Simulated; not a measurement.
# Al3Pd: one candidate structure, part 2 of 3

Where does Al3Pd go from the start given, AlF3 type (R-3c, No. 167)?

DFT PBE, scalar-relativistic, plane waves, PAW. The steps go on from the part before.

## 3. Coarse relaxation

File input.yaml:

```yaml
crystal:
  lattice:
    - [2.8053297639, 1.6196578943, 4.7210440993]
    - [-2.8053297639, 1.6196578943, 4.7210440993]
    - [0.0, -3.2393157886, 4.7210440993]
  atoms:
    - { symbol: Al, position: [0.1775, 0.3225, 0.75] }
    - { symbol: Al, position: [0.75, 0.1775, 0.3225] }
    - { symbol: Al, position: [0.3225, 0.75, 0.1775] }
    - { symbol: Al, position: [0.8225, 0.6775, 0.25] }
    - { symbol: Al, position: [0.25, 0.8225, 0.6775] }
    - { symbol: Al, position: [0.6775, 0.25, 0.8225] }
    - { symbol: Pd, position: [0.5, 0.5, 0.5] }
    - { symbol: Pd, position: [0.0, 0.0, 0.0] }
basis:
  ecutwfc: 420
kpoints:
  mp_grid: { grid: [6, 6, 6] }
hamiltonian:
  xc: pbe
scf:
  occupations: { method: gaussian, width: 0.1 }
  lower_state_search: "off"
output:
  forces: true
  stress: true
  eigenvalues: true
relax:
  adjacent_minimum: "off"
  f_tol: 0.04
  max_steps: 70
  cell: { stress_tol: 0.4 }
```

Started as:

```
$ dft run input.yaml --threads 1 --pin off --max-ram 2560MiB --backend cpu --events-out ev --progress --plain --runs-dir out
```

What it wrote:

```text
Warning: RAYON_NUM_THREADS=1 ignored (pool sized by the plan → 1); use --threads N
Engine: dft, aarch64-unknown-linux-gnu
Pseudopotentials: kind: paw
Pseudopotential: Al, paw, valence charge 3, recommended cutoff 420 eV (normal), Al.paw
Pseudopotential: Pd, paw, valence charge 18, recommended cutoff 420 eV (normal), Pd.paw
Functional definition: PBE
  parameter kappa = 0.804
  parameter beta = 0.06672455060314922
  exchange = pbe_x(kappa = kappa, mu = beta*pi^2/3)
  correlation = pbe_c(beta = beta)
Crystal: 8 atoms, lattice volume = 128.705 Å³
Basis set: ecut = 420 eV, 2523 PW (Γ), exchange–correlation on 80×80×80 points (8 copies of the dense FFT grid, shifted against one another)
Bands: 35, of which v1, the nominal top of the filled ones, is band 27 counted from 1 (26 counted from 0)
Symmetry: 12 space group operations
Space group: R-3c (ITA 167), of the structure as read, at distance tolerance 5.0e-5 Å
k-points: 32 of 216
Non-local potential: Al, projectors of the file, l = 0: 2, l = 1: 2, l = 2: 1
Non-local potential: Pd, projectors of the file, l = 0: 2, l = 1: 2, l = 2: 2, l = 3: 1
PAW form: soft (Blöchl's): semilocal exchange-correlation on the pseudo side does not see the compensation charge
PAW one-centre angular grid: Al, 110 points (default); XC on 64 Gauss nodes
PAW one-centre angular grid: Pd, 590 points (default); XC on 64 Gauss nodes
Initial density: superposition of atomic densities (neutral atoms: chi_scale 0, normalization atom), corrected by the library's trained network
Initial wavefunctions: pseudopotential atomic-orbital guess
Functional: x = pbe(κ = 0.804, μ = 0.2195149727645171), c = pbe(β = 0.06672455060314922)
SCF iter   1: F=—  HF=-17158.247410 eV  |F-HF|=—  |Δ(HF+E_count)|=         —  Δρ=5.36e-3  dr2=2.48e-2  ethr=1.77e-3  ⟨swp⟩=7.2  Hψ=5429  notcnv=0  defer=4
preconditioner: auto → Kerker (q_TF=auto, 2.361 Å⁻¹)  [metal: Δε(μ)=0.128 eV  Ē_g=8.928 eV  σ=0.100 eV  W_gap=0.49  n_scr=26 (ndim 8)  ℏωp=20.2 eV  f_vac=0.000  D(μ)=2.53/eV (n_scr^D=14)]
SCF iter   2: F=—  HF=-17158.245802 eV  |F-HF|=—  |Δ(HF+E_count)|=   1.61e-3  Δρ=2.96e-3  dr2=8.79e-3  ethr=4.60e-5  ⟨swp⟩=2.4  Hψ=1934  notcnv=0  defer=4
preconditioner: auto → Resta (q_TF=auto, 2.361 Å⁻¹)  ε∞=6.1  [insulator: Δε(μ)=0.128 eV  Ē_g=8.939 eV  σ=0.100 eV  W_gap=0.51  n_scr=26 (ndim 8)  ℏωp=20.2 eV  f_vac=0.000  D(μ)=2.55/eV (n_scr^D=14)  ε∞_Penn≈6.1]
SCF iter   3: F=—  HF=-17158.245653 eV  |F-HF|=—  |Δ(HF+E_count)|=   1.49e-4  Δρ=1.31e-3  dr2=2.01e-3  ethr=1.63e-5  ⟨swp⟩=2.6  Hψ=1543  notcnv=0  defer=4
SCF iter   4: F=—  HF=-17158.245262 eV  |F-HF|=—  |Δ(HF+E_count)|=   3.91e-4  Δρ=2.64e-4  dr2=6.03e-5  ethr=3.72e-6  ⟨swp⟩=2.4  Hψ=1843  notcnv=0  defer=4
SCF iter   5: F=—  HF=-17158.245337 eV  |F-HF|=—  |Δ(HF+E_count)|=   7.59e-5  Δρ=5.66e-5  dr2=3.89e-6  ethr=1.12e-7  ⟨swp⟩=2.1  Hψ=1669  notcnv=0  defer=4
SCF iter   6: F=-17158.245339 eV  HF=-17158.245339 eV  |F-HF|=4.50e-8  |Δ(HF+E_count)|=   1.13e-6  Δρ=8.10e-6  dr2=6.97e-8  ethr=1.85e-10  ⟨swp⟩=8.4  Hψ=5774  notcnv=0
SCF 1 converged in 6 iterations: F = -17158.245339 eV  dr2 = 6.97e-8
relax step   1: F+E_penalty+E_count = -17158.24533859 eV  Δ(F+E_penalty+E_count) = +0.000e0 eV  max|allowed force component| = 2.436e0 eV/Å  Δτ_max = 0.0000 Å  P = +73.737 GPa  Ω = 128.705 Å³  (6 SCF iters, dr2 threshold 1.00e-7 eV, accepted)
Crystal: 8 atoms, lattice volume = 148.031 Å³
Basis set: ecut = 420 eV, 2837 PW (Γ), exchange–correlation on 80×80×80 points (8 copies of the dense FFT grid, shifted against one another)
Initial density: handed on by an earlier stage of this run
Initial wavefunctions: those handed on with the density
iter 1 solved again at ethr=3.08e-4 eV; its pass at ethr=3.10e-3 eV (dr2=1.66e-1 eV) is discarded
SCF iter   1: F=—  HF=-17165.271454 eV  |F-HF|=—  |Δ(HF+E_count)|=         —  Δρ=1.05e-2  dr2=1.69e-1  ethr=3.08e-4  ⟨swp⟩=1.2  Hψ=6919  notcnv=0
preconditioner: auto → Kerker (q_TF=auto, 2.306 Å⁻¹)  [metal: Δε(μ)=0.068 eV  Ē_g=8.070 eV  σ=0.100 eV  W_gap=0.35  n_scr=26 (ndim 8)  ℏωp=18.8 eV  f_vac=0.000  D(μ)=2.99/eV (n_scr^D=14)]
SCF iter   2: F=—  HF=-17165.224639 eV  |F-HF|=—  |Δ(HF+E_count)|=   4.68e-2  Δρ=6.46e-3  dr2=3.12e-2  ethr=3.08e-4  ⟨swp⟩=2.1  Hψ=1775  notcnv=0
SCF iter   3: F=—  HF=-17165.216791 eV  |F-HF|=—  |Δ(HF+E_count)|=   7.85e-3  Δρ=2.03e-3  dr2=7.89e-3  ethr=5.77e-5  ⟨swp⟩=3.0  Hψ=2348  notcnv=0
SCF iter   4: F=—  HF=-17165.215310 eV  |F-HF|=—  |Δ(HF+E_count)|=   1.48e-3  Δρ=4.71e-4  dr2=4.30e-4  ethr=1.46e-5  ⟨swp⟩=2.2  Hψ=1596  notcnv=0
SCF iter   5: F=—  HF=-17165.215246 eV  |F-HF|=—  |Δ(HF+E_count)|=   6.42e-5  Δρ=1.04e-4  dr2=3.69e-5  ethr=7.96e-7  ⟨swp⟩=2.1  Hψ=1665  notcnv=0
SCF iter   6: F=—  HF=-17165.215253 eV  |F-HF|=—  |Δ(HF+E_count)|=   7.57e-6  Δρ=3.65e-5  dr2=3.68e-6  ethr=6.83e-8  ⟨swp⟩=2.3  Hψ=1503  notcnv=0
SCF iter   7: F=-17165.215254 eV  HF=-17165.215254 eV  |F-HF|=5.07e-9  |Δ(HF+E_count)|=   6.15e-7  Δρ=8.48e-6  dr2=1.74e-7  ethr=1.48e-9  ⟨swp⟩=6.5  Hψ=4696  notcnv=0
SCF 2 converged in 7 iterations: F = -17165.215254 eV  dr2 = 1.74e-7
relax step   2: F+E_penalty+E_count = -17165.21525409 eV  Δ(F+E_penalty+E_count) = -6.970e0 eV  max|allowed force component| = 1.416e0 eV/Å  Δτ_max = 0.0429 Å  P = +37.085 GPa  Ω = 148.031 Å³  energy of the carried Pulay correction = -8.604e-3 eV  (7 SCF iters, dr2 threshold 8.00e-7 eV, accepted)
Crystal: 8 atoms, lattice volume = 168.683 Å³
Basis set: ecut = 420 eV, 3275 PW (Γ), exchange–correlation on 80×80×80 points (8 copies of the dense FFT grid, shifted against one another)
iter 1 solved again at ethr=4.71e-4 eV; its pass at ethr=3.10e-3 eV (dr2=2.55e-1 eV) is discarded
SCF iter   1: F=—  HF=-17168.976113 eV  |F-HF|=—  |Δ(HF+E_count)|=         —  Δρ=1.17e-2  dr2=2.59e-1  ethr=4.71e-4  ⟨swp⟩=1.0  Hψ=6775  notcnv=0
preconditioner: auto → Kerker (q_TF=auto, 2.257 Å⁻¹)  [metal: Δε(μ)=0.031 eV  Ē_g=7.106 eV  σ=0.100 eV  W_gap=0.17  n_scr=26 (ndim 8)  ℏωp=17.6 eV  f_vac=0.000  D(μ)=3.91/eV (n_scr^D=20)]
SCF iter   2: F=—  HF=-17168.919737 eV  |F-HF|=—  |Δ(HF+E_count)|=   5.64e-2  Δρ=6.49e-3  dr2=3.14e-2  ethr=4.71e-4  ⟨swp⟩=2.1  Hψ=1926  notcnv=0
SCF iter   3: F=—  HF=-17168.915770 eV  |F-HF|=—  |Δ(HF+E_count)|=   3.97e-3  Δρ=2.97e-3  dr2=9.81e-3  ethr=5.82e-5  ⟨swp⟩=2.0  Hψ=1969  notcnv=0
SCF iter   4: F=—  HF=-17168.915266 eV  |F-HF|=—  |Δ(HF+E_count)|=   5.04e-4  Δρ=4.88e-4  dr2=9.30e-4  ethr=1.82e-5  ⟨swp⟩=2.0  Hψ=1685  notcnv=0
SCF iter   5: F=—  HF=-17168.915243 eV  |F-HF|=—  |Δ(HF+E_count)|=   2.28e-5  Δρ=1.36e-4  dr2=6.25e-5  ethr=1.72e-6  ⟨swp⟩=2.8  Hψ=1724  notcnv=0
SCF iter   6: F=—  HF=-17168.915132 eV  |F-HF|=—  |Δ(HF+E_count)|=   1.11e-4  Δρ=4.94e-5  dr2=6.32e-6  ethr=1.16e-7  ⟨swp⟩=2.7  Hψ=1683  notcnv=0
SCF iter   7: F=-17168.915134 eV  HF=-17168.915134 eV  |F-HF|=1.64e-8  |Δ(HF+E_count)|=   1.24e-6  Δρ=6.43e-6  dr2=9.01e-8  ethr=1.48e-9  ⟨swp⟩=7.7  Hψ=4974  notcnv=0
SCF 3 converged in 7 iterations: F = -17168.915134 eV  dr2 = 9.01e-8
relax step   3: F+E_penalty+E_count = -17168.91513360 eV  Δ(F+E_penalty+E_count) = -3.700e0 eV  max|allowed force component| = 6.687e-1 eV/Å  Δτ_max = 0.0933 Å  P = +13.179 GPa  Ω = 168.683 Å³  energy of the carried Pulay correction = -1.657e-2 eV  (7 SCF iters, dr2 threshold 8.00e-7 eV, accepted)
[... from here on, the SCF cycles and remarks between the steps are left out ...]
relax step   4: F+E_penalty+E_count = -17169.97266741 eV  Δ(F+E_penalty+E_count) = -1.058e0 eV  max|allowed force component| = 2.810e-1 eV/Å  Δτ_max = 0.1947 Å  P = +1.671 GPa  Ω = 178.291 Å³  energy of the carried Pulay correction = -1.992e-2 eV  (7 SCF iters, dr2 threshold 8.00e-7 eV, accepted)
relax step   5: F+E_penalty+E_count = -17170.33432885 eV  Δ(F+E_penalty+E_count) = -3.617e-1 eV  max|allowed force component| = 2.686e-1 eV/Å  Δτ_max = 0.1953 Å  P = -3.247 GPa  Ω = 177.414 Å³  energy of the carried Pulay correction = -1.963e-2 eV  (7 SCF iters, dr2 threshold 8.00e-7 eV, accepted)
relax step   6: F+E_penalty+E_count = -17170.82735515 eV  Δ(F+E_penalty+E_count) = -4.930e-1 eV  max|allowed force component| = 2.078e-1 eV/Å  Δτ_max = 0.1951 Å  P = -6.085 GPa  Ω = 172.388 Å³  energy of the carried Pulay correction = -1.789e-2 eV  (7 SCF iters, dr2 threshold 8.00e-7 eV, accepted)
relax step   7: F+E_penalty+E_count = -17171.12650958 eV  Δ(F+E_penalty+E_count) = -2.992e-1 eV  max|allowed force component| = 3.225e-1 eV/Å  Δτ_max = 0.1448 Å  P = -6.173 GPa  Ω = 166.040 Å³  energy of the carried Pulay correction = -1.561e-2 eV  (7 SCF iters, dr2 threshold 8.00e-7 eV, accepted)
relax step   8: F+E_penalty+E_count = -17171.44323279 eV  Δ(F+E_penalty+E_count) = -3.167e-1 eV  max|allowed force component| = 1.930e-1 eV/Å  Δτ_max = 0.0170 Å  P = -2.031 GPa  Ω = 156.131 Å³  energy of the carried Pulay correction = -1.187e-2 eV  (6 SCF iters, dr2 threshold 8.00e-7 eV, accepted)
relax step   9: F+E_penalty+E_count = -17171.51596621 eV  Δ(F+E_penalty+E_count) = -7.273e-2 eV  max|allowed force component| = 8.936e-2 eV/Å  Δτ_max = 0.0444 Å  P = +1.707 GPa  Ω = 150.409 Å³  energy of the carried Pulay correction = -9.580e-3 eV  (6 SCF iters, dr2 threshold 8.00e-7 eV, accepted)
relax step  10: F+E_penalty+E_count = -17171.54647656 eV  Δ(F+E_penalty+E_count) = -3.051e-2 eV  max|allowed force component| = 1.438e-2 eV/Å  Δτ_max = 0.0059 Å  P = +0.631 GPa  Ω = 152.180 Å³  energy of the carried Pulay correction = -1.030e-2 eV  (6 SCF iters, dr2 threshold 8.00e-7 eV, accepted)
relax step  11: F+E_penalty+E_count = -17171.56577614 eV  Δ(F+E_penalty+E_count) = -1.930e-2 eV  max|allowed force component| = 3.470e-2 eV/Å  Δτ_max = 0.0257 Å  P = -0.607 GPa  Ω = 154.379 Å³  energy of the carried Pulay correction = -1.118e-2 eV  (6 SCF iters, dr2 threshold 8.00e-7 eV, accepted)
relax step  12: F+E_penalty+E_count = -17171.61164448 eV  Δ(F+E_penalty+E_count) = -4.587e-2 eV  max|allowed force component| = 4.900e-2 eV/Å  Δτ_max = 0.0182 Å  P = -1.267 GPa  Ω = 153.664 Å³  energy of the carried Pulay correction = -1.089e-2 eV  (6 SCF iters, dr2 threshold 8.00e-7 eV, accepted)
relax step  13: F+E_penalty+E_count = -17170.30366383 eV  Δ(F+E_penalty+E_count) = +1.308e0 eV  max|allowed force component| = 2.113e0 eV/Å  Δτ_max = 0.1319 Å  P = +14.325 GPa  Ω = 134.302 Å³  energy of the carried Pulay correction = -2.621e-3 eV  (7 SCF iters, dr2 threshold 8.00e-7 eV, rejected (line search))
relax step  14: F+E_penalty+E_count = -17171.62052390 eV  Δ(F+E_penalty+E_count) = -8.879e-3 eV  max|allowed force component| = 2.621e-3 eV/Å  Δτ_max = 0.0057 Å  P = -0.193 GPa  Ω = 151.914 Å³  energy of the carried Pulay correction = -1.019e-2 eV  (9 SCF iters, accepted)
relax step  15: F+E_penalty+E_count = -17171.92632694 eV  Δ(F+E_penalty+E_count) = -3.058e-1 eV  max|allowed force component| = 1.739e-4 eV/Å  Δτ_max = 0.0000 Å  P = +2.077 GPa  Ω = 151.914 Å³  stress off target by 5.81e0 GPa  SCF on the basis re-selected at this cell (its energy is not comparable with the rows above)  (7 SCF iters)
relax step  16: F+E_penalty+E_count = -17172.02065153 eV  Δ(F+E_penalty+E_count) = -9.432e-2 eV  max|allowed force component| = 3.967e-2 eV/Å  Δτ_max = 0.0087 Å  P = +1.292 GPa  Ω = 153.429 Å³  energy of the carried Pulay correction = -5.036e-4 eV  (5 SCF iters, dr2 threshold 8.00e-7 eV, accepted)
relax step  17: F+E_penalty+E_count = -17172.13827124 eV  Δ(F+E_penalty+E_count) = -1.176e-1 eV  max|allowed force component| = 3.905e-2 eV/Å  Δτ_max = 0.0180 Å  P = +0.727 GPa  Ω = 154.609 Å³  energy of the carried Pulay correction = -9.133e-4 eV  (6 SCF iters, dr2 threshold 8.00e-7 eV, accepted)
relax step  18: F+E_penalty+E_count = -17172.24403553 eV  Δ(F+E_penalty+E_count) = -1.058e-1 eV  max|allowed force component| = 2.239e-2 eV/Å  Δτ_max = 0.0258 Å  P = +0.402 GPa  Ω = 155.124 Å³  energy of the carried Pulay correction = -1.073e-3 eV  (6 SCF iters, dr2 threshold 8.00e-7 eV, accepted)
relax step  19: F+E_penalty+E_count = -17172.26392545 eV  Δ(F+E_penalty+E_count) = -1.989e-2 eV  max|allowed force component| = 1.371e-3 eV/Å  Δτ_max = 0.0072 Å  P = +0.246 GPa  Ω = 155.173 Å³  energy of the carried Pulay correction = -1.069e-3 eV  (6 SCF iters, dr2 threshold 8.00e-7 eV, accepted)
relax step  20: F+E_penalty+E_count = -17172.27328886 eV  Δ(F+E_penalty+E_count) = -9.363e-3 eV  max|allowed force component| = 1.768e-3 eV/Å  Δτ_max = 0.0000 Å  P = +0.318 GPa  Ω = 155.173 Å³  stress off target by 5.88e-1 GPa  SCF on the basis re-selected at this cell (its energy is not comparable with the rows above)  (5 SCF iters)
relax step  21: F+E_penalty+E_count = -17172.27459109 eV  Δ(F+E_penalty+E_count) = -1.302e-3 eV  max|allowed force component| = 4.487e-3 eV/Å  Δτ_max = 0.0022 Å  P = +0.076 GPa  Ω = 155.628 Å³  energy of the carried Pulay correction = -1.409e-4 eV  (5 SCF iters, dr2 threshold 8.00e-7 eV, accepted)
iter 1 solved again at ethr=1.89e-7 eV; its pass at ethr=3.10e-3 eV (dr2=1.02e-4 eV) is discarded
SCF iter   1: F=—  HF=-17172.274728 eV  |F-HF|=—  |Δ(HF+E_count)|=         —  Δρ=3.21e-5  dr2=2.39e-7  ethr=1.89e-7  ⟨swp⟩=2.9  Hψ=7918  notcnv=0
preconditioner: auto → Kerker (q_TF=auto, 2.287 Å⁻¹)  [metal: Δε(μ)=0.059 eV  Ē_g=6.448 eV  σ=0.100 eV  W_gap=0.30  n_scr=28 (ndim 8)  ℏωp=18.3 eV  f_vac=0.000  D(μ)=3.26/eV (n_scr^D=22)]
SCF iter   2: F=—  HF=-17172.274732 eV  |F-HF|=—  |Δ(HF+E_count)|=   3.80e-6  Δρ=1.67e-5  dr2=8.57e-8  ethr=4.43e-10  ⟨swp⟩=2.0  Hψ=1727  notcnv=0
SCF iter   3: F=-17172.274734 eV  HF=-17172.274734 eV  |F-HF|=1.57e-8  |Δ(HF+E_count)|=   2.44e-6  Δρ=1.81e-6  dr2=2.81e-9  ethr=9.48e-12  ⟨swp⟩=4.6  Hψ=5231  notcnv=0
SCF 22 converged in 3 iterations: F = -17172.274734 eV  dr2 = 2.81e-9
relax step  22: F+E_penalty+E_count = -17172.27473445 eV  Δ(F+E_penalty+E_count) = -1.434e-4 eV  max|allowed force component| = 4.469e-3 eV/Å  Δτ_max = 0.0000 Å  P = +0.074 GPa  Ω = 155.628 Å³  stress off target by 1.25e-1 GPa  SCF on the basis re-selected at this cell (its energy is not comparable with the rows above)  (3 SCF iters)
basis re-selected at this cell: Δ(F+E_penalty+E_count) = -1.434e-4 eV, ΔP = -0.001 GPa vs the last step (what re-selecting the basis moved, of the pressure what is left beyond the Pulay correction that the steps carried, after the strain that the cell walked since its last selection, with what the two solves' SCF thresholds leave and, on support functions, any second-order correction that the steps lacked; it is no measure of the basis error at this ecutwfc). This SCF's stress stands 1.25e-1 GPa from its target on what of the cell is left free (relax.cell.stress_tol is 4.00e-1 GPa) and its largest allowed force component is 4.47e-3 eV/Å (relax.f_tol is 4.00e-2 eV/Å): within both
SCF converged after 3 iterations
Free energy (F): -17172.274734 eV
Harris-Foulkes:  -17172.274734 eV  (|F-HF|=1.57e-8)
Internal energy: -17172.258422 eV  (E = F + TS)
E sigma→0 (E₀):  -17172.266578 eV
Entropy (-TS):   -0.016312 eV (-2.039 meV/atom)
Fermi energy:    8.149760 eV
--- Per-component energies (eV) ---
  E_band       = -661.730085
  E_kinetic    = 1158.761006
  E_local      = -6933.423853  (includes V_loc(G=0)·N_el)
  E_nonlocal   = 491.772542
  E_hartree    = 2947.849579
  E_xc         = -574.120731
  E_vxc        = -594.778581  (∫ρ·V_xc dr)
  E_paw        = -10302.900199  (= ΣΔE_a)
  E_vpaw       = -679.760433  (= ΣTr[D̂ρ^β])
  E_aug_tail   = 0.000404  (compensation charges beyond the density's cutoff)
  E_ewald      = -3960.197169
  E_smearing   = -0.016312  (= −TS)
  E_closure    = 0.000000  (closes the sum)
  Σ components = -17172.274734   (vs F -17172.274734, Δ=0.00e0)
--- Forces (eV/Å), atoms counted from 1 ---
  atom   1  Al     0.00446927     0.00000000    -0.00000000
  atom   2  Al    -0.00223463     0.00387050     0.00000000
  atom   3  Al    -0.00223463    -0.00387050     0.00000000
  atom   4  Al    -0.00446927     0.00000000     0.00000000
  atom   5  Al     0.00223463    -0.00387050    -0.00000000
  atom   6  Al     0.00223463     0.00387050    -0.00000000
  atom   7  Pd     0.00000000     0.00000000    -0.00000000
  atom   8  Pd    -0.00000000    -0.00000000    -0.00000000
  max |Σ_I F_I| component: 6.07e-18 eV/Å
--- Stress (GPa, compression-positive) ---
        0.049188       0.000000       0.000000
        0.000000       0.049188       0.000000
        0.000000       0.000000       0.125055
  P = ⅓ Tr σ = 0.0745 GPa (0.745 kbar)
--- Band table (eV; the first three rows and the last of 32) ---
  k-point 0: bands = ["-77.1438", "-77.1438", "-43.0007", "-42.9997", "-42.8103", "-42.8103", "-42.8099", "-42.8099", "-1.0071", "1.3296", "3.1406", "3.1406", "3.2779", "3.5709", "3.5709", "4.1044", "4.1549", "4.1646", "4.1646", "4.6385", "4.6385", "6.5202", "6.5995", "6.5995", "7.3922", "7.4294", "7.4294", "8.0617", "8.5727", "8.5727", "8.8972", "10.2013", "10.2013", "11.4410", "12.0840"]
  k-point 1: bands = ["-77.1438", "-77.1438", "-43.0006", "-42.9998", "-42.8103", "-42.8103", "-42.8100", "-42.8100", "-0.7900", "1.4008", "3.0776", "3.0828", "3.3890", "3.4725", "3.4939", "4.0451", "4.0693", "4.1324", "4.1778", "4.5954", "4.6410", "5.7118", "6.0309", "6.4055", "6.6072", "7.1100", "7.4449", "9.0328", "9.1889", "9.1938", "10.2596", "10.6497", "10.6900", "11.4274", "11.5907"]
  k-point 2: bands = ["-77.1438", "-77.1438", "-43.0004", "-42.9999", "-42.8103", "-42.8102", "-42.8101", "-42.8101", "-0.1500", "1.6285", "2.2299", "2.7571", "3.1938", "3.3207", "3.6242", "3.8720", "4.1409", "4.2622", "4.4419", "4.5639", "4.7413", "5.1693", "5.2673", "6.1642", "6.5645", "6.7268", "6.7388", "8.3717", "10.3755", "10.5154", "11.3508", "11.5995", "12.0992", "12.4219", "12.4832"]
  k-point 31: bands = ["-77.1438", "-77.1438", "-43.0002", "-43.0002", "-42.8101", "-42.8101", "-42.8101", "-42.8101", "-0.2092", "-0.2092", "3.4379", "3.4379", "3.4379", "3.4379", "3.7869", "3.7869", "4.1852", "4.1852", "4.1852", "4.1852", "6.1905", "6.1905", "7.1408", "7.1408", "7.1408", "7.1408", "7.6166", "7.6166", "9.1179", "9.1179", "9.5800", "9.5800", "9.5800", "9.5800", "12.1097"]
--- Relaxed structure (19 steps of the walk, 18 accepted, 3 SCFs on fresh bases) ---
  F+E_penalty+E_count = -17172.27473445 eV   max|allowed force component| = 4.469e-3 eV/Å   (the final SCF, on the basis selected at the relaxed cell)
  cell:  # Å, volume = 155.6283 Å³
    - [2.5899137527247302, 1.4952874023135367, 6.697726136882308]
    - [-2.5899137527247302, 1.4952874023135367, 6.697726136882308]
    - [1.194719816103484e-16, -2.9905748046270735, 6.697726136882308]
  atoms:
    - { symbol: Al, position: [0.05501977215616438, 0.4449802278438356, 0.7499999999999999] }
    - { symbol: Al, position: [0.75, 0.055019772156164326, 0.4449802278438357] }
    - { symbol: Al, position: [0.4449802278438356, 0.7499999999999999, 0.05501977215616438] }
    - { symbol: Al, position: [0.9449802278438356, 0.5550197721561642, 0.25] }
    - { symbol: Al, position: [0.24999999999999994, 0.9449802278438355, 0.5550197721561644] }
    - { symbol: Al, position: [0.5550197721561644, 0.2499999999999999, 0.9449802278438355] }
    - { symbol: Pd, position: [0.5, 0.49999999999999994, 0.5] }
    - { symbol: Pd, position: [7.367714210044296e-19, 1.896209630146823e-18, -2.6329810511512528e-18] }
```

Run time: 2.7 min. Hardware: 1 thread of Arm Neoverse V2, shared host; peak memory 0.49 GiB.

The steps of the relaxation:

```csv
step,E - E(step 1) (eV/cell),largest force component (eV/Å),pressure (GPa),volume (Å³)
1,0.0000,2.4359,73.74,128.71
2,-6.9699,1.4162,37.08,148.03
3,-10.6698,0.6687,13.18,168.68
4,-11.7273,0.2810,1.67,178.29
5,-12.0890,0.2686,-3.25,177.41
6,-12.5820,0.2078,-6.08,172.39
7,-12.8812,0.3225,-6.17,166.04
8,-13.1979,0.1930,-2.03,156.13
9,-13.2706,0.0894,1.71,150.41
10,-13.3011,0.0144,0.63,152.18
11,-13.3204,0.0347,-0.61,154.38
12,-13.3663,0.0490,-1.27,153.66
13,-12.0583,2.1130,14.33,134.30
14,-13.3752,0.0026,-0.19,151.91
15,-13.6810,0.0002,2.08,151.91
16,-13.7753,0.0397,1.29,153.43
17,-13.8929,0.0391,0.73,154.61
18,-13.9987,0.0224,0.40,155.12
19,-14.0186,0.0014,0.25,155.17
20,-14.0279,0.0018,0.32,155.17
21,-14.0293,0.0045,0.08,155.63
22,-14.0294,0.0045,0.07,155.63
```

Step 1 is the start. Steps 15, 20, 22 each repeat the geometry before them on a plane-wave basis chosen anew, so the energy can jump there without any move. Step 13 was tried and not accepted.

Lengths and angles in the start's conventional setting:

|  | before | after | change |
| --- | --- | --- | --- |
| a (Å) | 5.611 | 5.180 | -7.7 % |
| b (Å) | 5.611 | 5.180 | -7.7 % |
| c (Å) | 14.163 | 20.093 | +41.9 % |
| volume (Å³/atom) | 16.09 | 19.45 | +20.9 % |
| shortest distance (Å) | 2.045 | 2.462 | +20.4 % |
| space group (0.01 Å) | R-3c | R-3c | same |

The run keeps the 12 symmetry operations of the start, so it could not have lowered the symmetry.

[end of part 2 of 3]
